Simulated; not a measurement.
# SnGeTe2: the cell at several levels of theory, part 2 of 2

The system is SnGeTe2 built on the rhombohedral host prototype, a generated structure that needn't be the ground state.

Plane waves.

### Step 3. r2SCAN: cell and atoms

Start: the result of step 2.

The input, input.yaml:

```yaml
crystal:
  lattice:
    - [4.5442895268, 0.0, 0.067829199]
    - [0.0, 4.3632535669, 0.0]
    - [-0.3372021733, 0.0, 6.3134080543]
  atoms:
    - { symbol: Ge, position: [0.9741645872, 0.0, 0.0139311768] }
    - { symbol: Te, position: [0.0373053075, 0.0, 0.4663317329] }
    - { symbol: Sn, position: [0.5096037092, 0.5, 0.4957687112] }
    - { symbol: Te, position: [0.5629263961, 0.5, 0.9819683791] }
kpoints:
  mp_grid: { grid: [6, 6, 4] }
hamiltonian:
  xc: r2scan
scf:
  occupations: { method: fermi_dirac, width: 0.02 }
relax:
  f_tol: 0.005
  cell: {}
```

On the command line:

```
dft run input.yaml --threads 4 --pin off --max-ram 6451MiB --backend cpu --events-out ev --progress --plain --runs-dir out
```

Output:

```text
Warning: RAYON_NUM_THREADS=4 ignored (pool sized by the plan → 4); use --threads N
Engine: dft, aarch64-unknown-linux-gnu
Pseudopotentials: kind: paw
Pseudopotential: Ge, paw, valence charge 14, recommended cutoff 500 eV (meta_gga), Ge.paw
Pseudopotential: Te, paw, valence charge 16, recommended cutoff 500 eV (meta_gga), Te.paw
Pseudopotential: Sn, paw, valence charge 14, recommended cutoff 500 eV (meta_gga), Sn.paw
Functional definition: r2SCAN
  parameter k0 = 0.174
  parameter k1 = 0.065
  parameter a1 = 4.9479
  exchange = r2scan_x(k0 = k0, k1 = k1, a1 = a1)
  correlation = r2scan_c
Crystal: 4 atoms, lattice volume = 125.281 Å³
Basis set: ecut = 500 eV, 3163 PW (Γ), exchange–correlation on 144×128×192 points (64 copies of the dense FFT grid, shifted against one another)
Bands: 36, of which v1, the nominal top of the filled ones, is band 30 counted from 1 (29 counted from 0)
Symmetry: 2 space group operations
Space group: Pm (ITA 6), of the structure as read, at distance tolerance 5.0e-5 Å
k-points: 56 of 144 (time reversal used)
Non-local potential: Ge, projectors of the file, l = 0: 2, l = 1: 2, l = 2: 3, l = 3: 1
Non-local potential: Te, projectors of the file, l = 0: 2, l = 1: 2, l = 2: 2, l = 3: 2
Non-local potential: Sn, projectors of the file, l = 0: 2, l = 1: 2, l = 2: 2, l = 3: 2
PAW form: soft (Blöchl's): semilocal exchange-correlation on the pseudo side does not see the compensation charge
PAW frozen core: Ge, regenerated for the run's functional (the file was generated under x = pbe(κ = 0.804, μ = 0.2195149727645171), c = pbe(β = 0.06672455060314922))
PAW frozen core: Te, regenerated for the run's functional (the file was generated under x = pbe(κ = 0.804, μ = 0.2195149727645171), c = pbe(β = 0.06672455060314922))
PAW frozen core: Sn, regenerated for the run's functional (the file was generated under x = pbe(κ = 0.804, μ = 0.2195149727645171), c = pbe(β = 0.06672455060314922))
PAW one-centre angular grid: Ge, 590 points (default); XC on 160 Gauss nodes
PAW one-centre angular grid: Te, 590 points (default); XC on 160 Gauss nodes
PAW one-centre angular grid: Sn, 590 points (default); XC on 249 of its mesh's 2787 points in the sphere
Initial density: superposition of atomic densities (neutral atoms: chi_scale 0, normalization atom), corrected by the library's trained network
Initial wavefunctions: pseudopotential atomic-orbital guess
Functional: x = r2scan, c = r2scan; τ floored in thin density (d = 2e-4 eV/Å³)
SCF iter   1: F=—  HF=-24331.690815 eV  |F-HF|=—  |Δ(HF+E_count)|=         —  Δρ=4.19e-3  dr2=1.62e-2  dr2_τ=1.71e-3  ethr=1.77e-3  ⟨swp⟩=8.0  Hψ=8876  notcnv=0
preconditioner: auto → Resta (q_TF=auto, 2.413 Å⁻¹)  ε∞=4.1  [insulator: Δε(μ)=0.201 eV  Ē_g=8.388 eV  σ=0.020 eV  W_gap=0.99  n_scr=30 (ndim 8)  ℏωp=14.8 eV  f_vac=0.016  D(μ)=0.01/eV (n_scr^D=0)  ε∞_Penn≈4.1]
SCF iter   2: F=—  HF=-24331.702778 eV  |F-HF|=—  |Δ(HF+E_count)|=   1.20e-2  Δρ=1.86e-3  dr2=4.12e-3  dr2_τ=5.50e-5  ethr=2.69e-5  ⟨swp⟩=2.4  Hψ=3875  notcnv=0  defer=79
SCF iter   3: F=—  HF=-24331.703227 eV  |F-HF|=—  |Δ(HF+E_count)|=   4.50e-4  Δρ=9.38e-4  dr2=9.31e-4  dr2_τ=1.79e-5  ethr=6.86e-6  ⟨swp⟩=2.0  Hψ=3188  notcnv=0  defer=79
SCF iter   4: F=—  HF=-24331.703481 eV  |F-HF|=—  |Δ(HF+E_count)|=   2.54e-4  Δρ=1.64e-4  dr2=2.91e-5  dr2_τ=8.52e-7  ethr=1.55e-6  ⟨swp⟩=2.0  Hψ=3072  notcnv=0  defer=79
SCF iter   5: F=—  HF=-24331.703496 eV  |F-HF|=—  |Δ(HF+E_count)|=   1.44e-5  Δρ=5.43e-5  dr2=3.73e-6  dr2_τ=8.03e-8  ethr=4.86e-8  ⟨swp⟩=2.0  Hψ=3057  notcnv=0  defer=79
SCF iter   6: F=—  HF=-24331.703498 eV  |F-HF|=—  |Δ(HF+E_count)|=   2.06e-6  Δρ=1.23e-5  dr2=2.71e-7  dr2_τ=6.35e-9  ethr=6.22e-9  ⟨swp⟩=2.0  Hψ=3057  notcnv=0  defer=79
SCF iter   7: F=-24331.703498 eV  HF=-24331.703498 eV  |F-HF|=1.13e-8  |Δ(HF+E_count)|=   1.13e-7  Δρ=4.22e-6  dr2=2.10e-8  dr2_τ=3.04e-10  ethr=1.67e-10  ⟨swp⟩=5.0  Hψ=7183  notcnv=0
SCF 1 converged in 7 iterations: F = -24331.703498 eV  dr2 = 2.10e-8
relax step   1: F+E_penalty+E_count = -24331.70349792 eV  Δ(F+E_penalty+E_count) = +0.000e0 eV  max|allowed force component| = 1.387e-1 eV/Å  Δτ_max = 0.0000 Å  P = -0.835 GPa  Ω = 125.281 Å³  (7 SCF iters, dr2 threshold 1.00e-7 eV, accepted)
Crystal: 4 atoms, lattice volume = 122.444 Å³
Basis set: ecut = 500 eV, 3109 PW (Γ), exchange–correlation on 144×128×192 points (64 copies of the dense FFT grid, shifted against one another)
Initial density: handed on by an earlier stage of this run
Initial wavefunctions: those handed on with the density
iter 1 solved again at ethr=1.19e-5 eV; its pass at ethr=3.10e-3 eV (dr2=7.14e-3 eV) is discarded
SCF iter   1: F=—  HF=-24331.693454 eV  |F-HF|=—  |Δ(HF+E_count)|=         —  Δρ=1.61e-3  dr2=7.26e-3  dr2_τ=1.04e-2  ethr=1.19e-5  ⟨swp⟩=2.0  Hψ=10314  notcnv=0
automatic band count: iteration 1 solves 35 bands in place of 36: the levels show a gap, and the empty bands left out lie too high to hold charge; the band table lists the bands solved (type scf.n_extra_bands for more)
preconditioner: auto → Resta (q_TF=auto, 2.422 Å⁻¹)  ε∞=4.3  [insulator: Δε(μ)=0.165 eV  Ē_g=8.205 eV  σ=0.020 eV  W_gap=0.97  n_scr=30 (ndim 8)  ℏωp=15.0 eV  f_vac=0.014  D(μ)=0.02/eV (n_scr^D=0)  ε∞_Penn≈4.3]
SCF iter   2: F=—  HF=-24331.710806 eV  |F-HF|=—  |Δ(HF+E_count)|=   1.74e-2  Δρ=8.35e-4  dr2=1.22e-3  dr2_τ=1.31e-5  ethr=1.19e-5  ⟨swp⟩=2.9  Hψ=2949  notcnv=0
SCF iter   3: F=—  HF=-24331.710700 eV  |F-HF|=—  |Δ(HF+E_count)|=   1.06e-4  Δρ=3.37e-4  dr2=2.00e-4  dr2_τ=1.78e-6  ethr=2.03e-6  ⟨swp⟩=2.0  Hψ=3053  notcnv=0
SCF iter   4: F=—  HF=-24331.710706 eV  |F-HF|=—  |Δ(HF+E_count)|=   6.71e-6  Δρ=1.07e-4  dr2=2.00e-5  dr2_τ=2.42e-7  ethr=3.33e-7  ⟨swp⟩=2.0  Hψ=3075  notcnv=0
SCF iter   5: F=—  HF=-24331.710708 eV  |F-HF|=—  |Δ(HF+E_count)|=   1.19e-6  Δρ=4.00e-5  dr2=3.11e-6  dr2_τ=3.52e-8  ethr=3.33e-8  ⟨swp⟩=2.0  Hψ=3071  notcnv=0
SCF iter   6: F=-24331.710708 eV  HF=-24331.710708 eV  |F-HF|=7.20e-8  |Δ(HF+E_count)|=   6.72e-7  Δρ=1.02e-5  dr2=1.10e-7  dr2_τ=3.03e-9  ethr=6.67e-10  ⟨swp⟩=3.6  Hψ=7651  notcnv=0
SCF 2 converged in 6 iterations: F = -24331.710708 eV  dr2 = 1.10e-7
relax step   2: F+E_penalty+E_count = -24331.71070829 eV  Δ(F+E_penalty+E_count) = -7.210e-3 eV  max|allowed force component| = 7.147e-2 eV/Å  Δτ_max = 0.0276 Å  P = +0.456 GPa  Ω = 122.444 Å³  energy of the carried Pulay correction = +3.302e-4 eV  (6 SCF iters, dr2 threshold 4.00e-7 eV, accepted)
Crystal: 4 atoms, lattice volume = 123.387 Å³
Basis set: ecut = 500 eV, 3125 PW (Γ), exchange–correlation on 144×128×192 points (64 copies of the dense FFT grid, shifted against one another)
iter 1 solved again at ethr=1.44e-6 eV; its pass at ethr=3.10e-3 eV (dr2=8.64e-4 eV) is discarded
SCF iter   1: F=—  HF=-24331.709120 eV  |F-HF|=—  |Δ(HF+E_count)|=         —  Δρ=5.67e-4  dr2=8.39e-4  dr2_τ=2.39e-3  ethr=1.44e-6  ⟨swp⟩=2.3  Hψ=10094  notcnv=0
automatic band count: iteration 1 solves 35 bands in place of 36: the levels show a gap, and the empty bands left out lie too high to hold charge; the band table lists the bands solved (type scf.n_extra_bands for more)
preconditioner: auto → Resta (q_TF=auto, 2.419 Å⁻¹)  ε∞=4.3  [insulator: Δε(μ)=0.213 eV  Ē_g=8.173 eV  σ=0.020 eV  W_gap=0.99  n_scr=30 (ndim 8)  ℏωp=14.9 eV  f_vac=0.018  D(μ)=0.01/eV (n_scr^D=0)  ε∞_Penn≈4.3]
SCF iter   2: F=—  HF=-24331.712849 eV  |F-HF|=—  |Δ(HF+E_count)|=   3.73e-3  Δρ=2.87e-4  dr2=1.23e-4  dr2_τ=1.86e-6  ethr=1.40e-6  ⟨swp⟩=2.1  Hψ=3247  notcnv=0
SCF iter   3: F=—  HF=-24331.712846 eV  |F-HF|=—  |Δ(HF+E_count)|=   2.94e-6  Δρ=1.62e-4  dr2=3.95e-5  dr2_τ=2.57e-7  ethr=2.04e-7  ⟨swp⟩=2.2  Hψ=2366  notcnv=0
SCF iter   4: F=—  HF=-24331.712852 eV  |F-HF|=—  |Δ(HF+E_count)|=   6.27e-6  Δρ=3.80e-5  dr2=2.15e-6  dr2_τ=3.56e-8  ethr=6.58e-8  ⟨swp⟩=2.2  Hψ=3079  notcnv=0
SCF iter   5: F=-24331.712852 eV  HF=-24331.712852 eV  |F-HF|=2.71e-8  |Δ(HF+E_count)|=   8.63e-8  Δρ=1.51e-5  dr2=3.81e-7  dr2_τ=5.30e-9  ethr=6.67e-10  ⟨swp⟩=5.1  Hψ=7156  notcnv=0
SCF 3 converged in 5 iterations: F = -24331.712852 eV  dr2 = 3.81e-7
relax step   3: F+E_penalty+E_count = -24331.71285248 eV  Δ(F+E_penalty+E_count) = -2.144e-3 eV  max|allowed force component| = 2.782e-2 eV/Å  Δτ_max = 0.0132 Å  P = +0.055 GPa  Ω = 123.387 Å³  energy of the carried Pulay correction = +2.196e-4 eV  (5 SCF iters, dr2 threshold 4.00e-7 eV, accepted)
Crystal: 4 atoms, lattice volume = 123.638 Å³
Basis set: ecut = 500 eV, 3141 PW (Γ), exchange–correlation on 144×128×192 points (64 copies of the dense FFT grid, shifted against one another)
iter 1 solved again at ethr=3.62e-8 eV; its pass at ethr=3.10e-3 eV (dr2=2.17e-5 eV) is discarded
SCF iter   1: F=—  HF=-24331.712808 eV  |F-HF|=—  |Δ(HF+E_count)|=         —  Δρ=1.42e-4  dr2=1.87e-5  dr2_τ=3.37e-4  ethr=3.62e-8  ⟨swp⟩=3.0  Hψ=10513  notcnv=0
automatic band count: iteration 1 solves 35 bands in place of 36: the levels show a gap, and the empty bands left out lie too high to hold charge; the band table lists the bands solved (type scf.n_extra_bands for more)
preconditioner: auto → Resta (q_TF=auto, 2.419 Å⁻¹)  ε∞=4.3  [insulator: Δε(μ)=0.205 eV  Ē_g=8.164 eV  σ=0.020 eV  W_gap=0.99  n_scr=30 (ndim 8)  ℏωp=14.9 eV  f_vac=0.018  D(μ)=0.01/eV (n_scr^D=0)  ε∞_Penn≈4.3]
SCF iter   2: F=—  HF=-24331.713188 eV  |F-HF|=—  |Δ(HF+E_count)|=   3.80e-4  Δρ=1.08e-4  dr2=1.02e-5  dr2_τ=1.33e-7  ethr=3.11e-8  ⟨swp⟩=2.6  Hψ=3568  notcnv=0
SCF iter   3: F=—  HF=-24331.713190 eV  |F-HF|=—  |Δ(HF+E_count)|=   2.31e-6  Δρ=4.61e-5  dr2=1.95e-6  dr2_τ=3.07e-8  ethr=1.70e-8  ⟨swp⟩=2.6  Hψ=2667  notcnv=0
SCF iter   4: F=—  HF=-24331.713191 eV  |F-HF|=—  |Δ(HF+E_count)|=   1.10e-6  Δρ=6.80e-6  dr2=6.34e-8  dr2_τ=2.65e-9  ethr=3.25e-9  ⟨swp⟩=2.0  Hψ=2544  notcnv=0
SCF iter   5: F=-24331.713191 eV  HF=-24331.713191 eV  |F-HF|=9.02e-10  |Δ(HF+E_count)|=   5.68e-8  Δρ=2.67e-6  dr2=1.04e-8  dr2_τ=3.33e-10  ethr=8.06e-11  ⟨swp⟩=5.0  Hψ=7118  notcnv=0
SCF 4 converged in 5 iterations: F = -24331.713191 eV  dr2 = 1.04e-8
relax step   4: F+E_penalty+E_count = -24331.71319107 eV  Δ(F+E_penalty+E_count) = -3.386e-4 eV  max|allowed force component| = 2.065e-2 eV/Å  Δτ_max = 0.0040 Å  P = +0.009 GPa  Ω = 123.638 Å³  energy of the carried Pulay correction = +1.903e-4 eV  (5 SCF iters, dr2 threshold 4.84e-8 eV, accepted)
Crystal: 4 atoms, lattice volume = 124.081 Å³
Basis set: ecut = 500 eV, 3149 PW (Γ), exchange–correlation on 144×128×192 points (64 copies of the dense FFT grid, shifted against one another)
iter 1 solved again at ethr=1.85e-7 eV; its pass at ethr=3.10e-3 eV (dr2=1.11e-4 eV) is discarded
SCF iter   1: F=—  HF=-24331.710545 eV  |F-HF|=—  |Δ(HF+E_count)|=         —  Δρ=3.13e-4  dr2=1.10e-4  dr2_τ=2.15e-3  ethr=1.85e-7  ⟨swp⟩=3.0  Hψ=11347  notcnv=0
automatic band count: iteration 1 solves 35 bands in place of 36: the levels show a gap, and the empty bands left out lie too high to hold charge; the band table lists the bands solved (type scf.n_extra_bands for more)
preconditioner: auto → Resta (q_TF=auto, 2.417 Å⁻¹)  ε∞=4.3  [insulator: Δε(μ)=0.218 eV  Ē_g=8.154 eV  σ=0.020 eV  W_gap=0.99  n_scr=30 (ndim 8)  ℏωp=14.9 eV  f_vac=0.018  D(μ)=0.01/eV (n_scr^D=0)  ε∞_Penn≈4.3]
SCF iter   2: F=—  HF=-24331.713562 eV  |F-HF|=—  |Δ(HF+E_count)|=   3.02e-3  Δρ=3.07e-4  dr2=1.07e-4  dr2_τ=9.52e-7  ethr=1.83e-7  ⟨swp⟩=4.0  Hψ=4808  notcnv=0
SCF iter   3: F=—  HF=-24331.713574 eV  |F-HF|=—  |Δ(HF+E_count)|=   1.17e-5  Δρ=1.44e-4  dr2=2.07e-5  dr2_τ=3.80e-7  ethr=1.79e-7  ⟨swp⟩=2.0  Hψ=2575  notcnv=0
SCF iter   4: F=—  HF=-24331.713581 eV  |F-HF|=—  |Δ(HF+E_count)|=   6.98e-6  Δρ=1.69e-5  dr2=3.53e-7  dr2_τ=2.84e-8  ethr=3.45e-8  ⟨swp⟩=2.0  Hψ=2711  notcnv=0
SCF iter   5: F=—  HF=-24331.713581 eV  |F-HF|=—  |Δ(HF+E_count)|=   3.17e-7  Δρ=8.95e-6  dr2=1.29e-7  dr2_τ=1.95e-9  ethr=5.88e-10  ⟨swp⟩=2.0  Hψ=3602  notcnv=0
SCF iter   6: F=—  HF=-24331.713581 eV  |F-HF|=—  |Δ(HF+E_count)|=   2.16e-8  Δρ=4.42e-6  dr2=2.98e-8  dr2_τ=3.90e-10  ethr=2.16e-10  ⟨swp⟩=2.0  Hψ=3080  notcnv=0
SCF iter   7: F=-24331.713581 eV  HF=-24331.713581 eV  |F-HF|=2.15e-10  |Δ(HF+E_count)|=   4.52e-9  Δρ=2.63e-6  dr2=9.72e-9  dr2_τ=6.18e-11  ethr=4.44e-11  ⟨swp⟩=4.9  Hψ=6848  notcnv=0
SCF 5 converged in 7 iterations: F = -24331.713581 eV  dr2 = 9.72e-9
relax step   5: F+E_penalty+E_count = -24331.71358118 eV  Δ(F+E_penalty+E_count) = -3.901e-4 eV  max|allowed force component| = 3.578e-3 eV/Å  Δτ_max = 0.0089 Å  P = -0.014 GPa  Ω = 124.081 Å³  energy of the carried Pulay correction = +1.387e-4 eV  (7 SCF iters, dr2 threshold 2.67e-8 eV, accepted)
Initial wavefunctions: pseudopotential atomic-orbital guess (no wavefunctions were taken with the density)
iter 1 solved again at ethr=2.32e-7 eV; its pass at ethr=3.10e-3 eV (dr2=1.39e-4 eV) is discarded
SCF iter   1: F=—  HF=-24331.713454 eV  |F-HF|=—  |Δ(HF+E_count)|=         —  Δρ=2.46e-5  dr2=3.62e-8  dr2_τ=1.00e-7  ethr=2.32e-7  ⟨swp⟩=3.3  Hψ=14128  notcnv=0
eigensolver tolerance schedule: the retry pair's looser diagonalisation over-reported the residual by 3841.48 of it (diagonalisation noise at 0.40 of the residual, at the tolerance the schedule requests for it); recorded, not acted on — ethr = c·dr2/N_el stays at c = 1.0e-1
preconditioner: auto → Resta (q_TF=auto, 2.417 Å⁻¹)  ε∞=4.1  [insulator: Δε(μ)=0.215 eV  Ē_g=8.463 eV  σ=0.020 eV  W_gap=0.99  n_scr=30 (ndim 8)  ℏωp=14.9 eV  f_vac=0.018  D(μ)=0.01/eV (n_scr^D=0)  ε∞_Penn≈4.1]
SCF iter   2: F=—  HF=-24331.713459 eV  |F-HF|=—  |Δ(HF+E_count)|=   4.83e-6  Δρ=1.26e-5  dr2=1.13e-8  dr2_τ=3.99e-8  ethr=6.03e-11  ⟨swp⟩=3.0  Hψ=4528  notcnv=0
SCF iter   3: F=—  HF=-24331.713460 eV  |F-HF|=—  |Δ(HF+E_count)|=   1.44e-6  Δρ=9.59e-7  dr2=4.39e-10  dr2_τ=1.78e-10  ethr=1.89e-11  ⟨swp⟩=2.0  Hψ=3137  notcnv=0
SCF iter   4: F=—  HF=-24331.713460 eV  |F-HF|=—  |Δ(HF+E_count)|=   3.91e-9  Δρ=2.24e-7  dr2=4.67e-11  dr2_τ=1.97e-12  ethr=1.00e-12  ⟨swp⟩=2.0  Hψ=3136  notcnv=0
SCF iter   5: F=-24331.713460 eV  HF=-24331.713460 eV  |F-HF|=5.46e-11  |Δ(HF+E_count)|=  7.28e-12  Δρ=1.28e-7  dr2=1.15e-11  dr2_τ=2.04e-12  ethr=1.00e-12  ⟨swp⟩=5.0  Hψ=7110  notcnv=0
SCF 6 converged in 5 iterations: F = -24331.713460 eV  dr2 = 1.15e-11
relax step   6: F+E_penalty+E_count = -24331.71346035 eV  Δ(F+E_penalty+E_count) = +1.208e-4 eV  max|allowed force component| = 3.610e-3 eV/Å  Δτ_max = 0.0000 Å  P = -0.015 GPa  Ω = 124.081 Å³  stress off target by 2.80e-2 GPa  SCF on the basis re-selected at this cell (its energy is not comparable with the rows above)  (5 SCF iters)
basis re-selected at this cell: Δ(F+E_penalty+E_count) = +1.208e-4 eV, ΔP = -0.001 GPa vs the last step (what re-selecting the basis moved, of the pressure what is left beyond the Pulay correction that the steps carried, after the strain that the cell walked since its last selection, with what the two solves' SCF thresholds leave and, on support functions, any second-order correction that the steps lacked; it is no measure of the basis error at this ecutwfc). This SCF's stress stands 2.80e-2 GPa from its target on what of the cell is left free (relax.cell.stress_tol is 5.00e-2 GPa) and its largest allowed force component is 3.61e-3 eV/Å (relax.f_tol is 5.00e-3 eV/Å): within both
SCF converged after 5 iterations
Free energy (F): -24331.713460 eV
Harris-Foulkes:  -24331.713460 eV  (|F-HF|=5.46e-11)
Internal energy: -24331.713444 eV  (E = F + TS)
E sigma→0 (E₀):  -24331.713452 eV
Entropy (-TS):   -0.000016 eV (-0.004 meV/atom)
Fermi energy:    8.754111 eV
--- Per-component energies (eV) ---
  E_band       = -837.908171
  E_kinetic    = 653.499483
  E_local      = -5970.140348  (includes V_loc(G=0)·N_el)
  E_nonlocal   = -238.929632
  E_hartree    = 3272.908839
  E_xc         = -673.875941
  E_vxc        = -394.902913  (∫ρ·V_xc dr)
  E_paw        = -15557.764264  (= ΣΔE_a)
  E_vpaw       = -1457.336835  (= ΣTr[D̂ρ^β])
  E_aug_tail   = -0.000063  (compensation charges beyond the density's cutoff)
  E_vtau       = 24.084419  (kinetic-family band-sum trace: ∫τ·v_τ [+ j·A + Jᵃ·Aᵃ] dr)
  E_ewald      = -5817.630784
  E_core_change = 0.219265  (= ΣΔE_core)
  E_smearing   = -0.000016  (= −TS)
  E_closure    = -0.000000  (closes the sum)
  Σ components = -24331.713460   (vs F -24331.713460, Δ=0.00e0)
--- Forces (eV/Å), atoms counted from 1 ---
  atom   1  Ge     0.00211968     0.00000000    -0.00179142
  atom   2  Te     0.00258614    -0.00000000     0.00067781
  atom   3  Sn    -0.00360999     0.00000000     0.00238945
  atom   4  Te    -0.00109565    -0.00000000    -0.00127652
  max |Σ_I F_I| component: 6.84e-7 eV/Å
--- Stress (GPa, compression-positive) ---
       -0.014659      -0.000000      -0.012115
       -0.000000      -0.012744      -0.000000
       -0.012115      -0.000000      -0.017006
  P = ⅓ Tr σ = -0.0148 GPa (-0.148 kbar)
--- Relaxed structure (5 steps of the walk, 5 accepted, 1 SCFs on fresh bases) ---
  F+E_penalty+E_count = -24331.71346035 eV   max|allowed force component| = 3.610e-3 eV/Å   (the final SCF, on the basis selected at the relaxed cell)
  cell:  # Å, volume = 124.0812 Å³
    - [4.555804108733349, 8.462337025904447e-18, 0.029718221123453285]
    - [8.068101060747629e-18, 4.327388133458044, 3.82630290338743e-18]
    - [-0.3906741429689618, 4.912946274534238e-18, 6.291282111288716]
  atoms:
    - { symbol: Ge, position: [0.9705327612110648, -8.116522464804946e-19, 0.01649644616119654] }
    - { symbol: Te, position: [0.04095555277311343, 6.411393599983922e-19, 0.46429698334946334] }
    - { symbol: Sn, position: [0.5059830891574392, 0.49999999999999994, 0.49697502686816225] }
    - { symbol: Te, position: [0.5665285968583824, 0.49999999999999994, 0.9802315436211777] }
```

Run time: 70 s. Hardware: 4 threads of Arm Neoverse V1, shared host; peak memory 0.78 GiB.

The path of the relaxation:

```csv
step,energy change (meV/atom),largest force (eV/Å),pressure (GPa),volume (Å³/atom)
1,0.0,0.1387,-0.84,31.320
2,-1.8,0.0715,0.46,30.611
3,-2.3,0.0278,0.06,30.847
4,-2.4,0.0207,0.01,30.910
5,-2.5,0.0036,-0.01,31.020
6,-2.5,0.0036,-0.01,31.020
```

The table lists every geometry solved, with passes on a fresh basis, whose energies don't compare exactly with the rows above.

```
                       before   after   change
                a (Å)   4.545   4.556  +0.24 %
                b (Å)   4.363   4.327  -0.82 %
                c (Å)   6.322   6.303  -0.30 %
                β (°)  92.202  93.180  +1.06 %
     volume (Å³/atom)  31.320  31.020  -0.96 %
shortest distance (Å)   2.864   2.823  -1.42 %
          space group      Pm      Pm     same
```

### Step 4. All levels compared

This closing draws on all 2 parts.

| level | a (Å) | b (Å) | c (Å) | β (°) | volume (Å³/atom) | space group | SCF geometries |
| --- | --- | --- | --- | --- | --- | --- | --- |
| PBE | 4.545 | 4.363 | 6.322 | 92.202 | 31.320 | Pm | 7 |
| r2SCAN | 4.556 | 4.327 | 6.303 | 93.180 | 31.020 | Pm | 6 |

What this shows: From the start to the first minimum the volume moved by +3.8 %. r2SCAN gives the smallest cell and PBE the largest; they differ by 1.0 % in volume, a mean of 0.3 % in length.
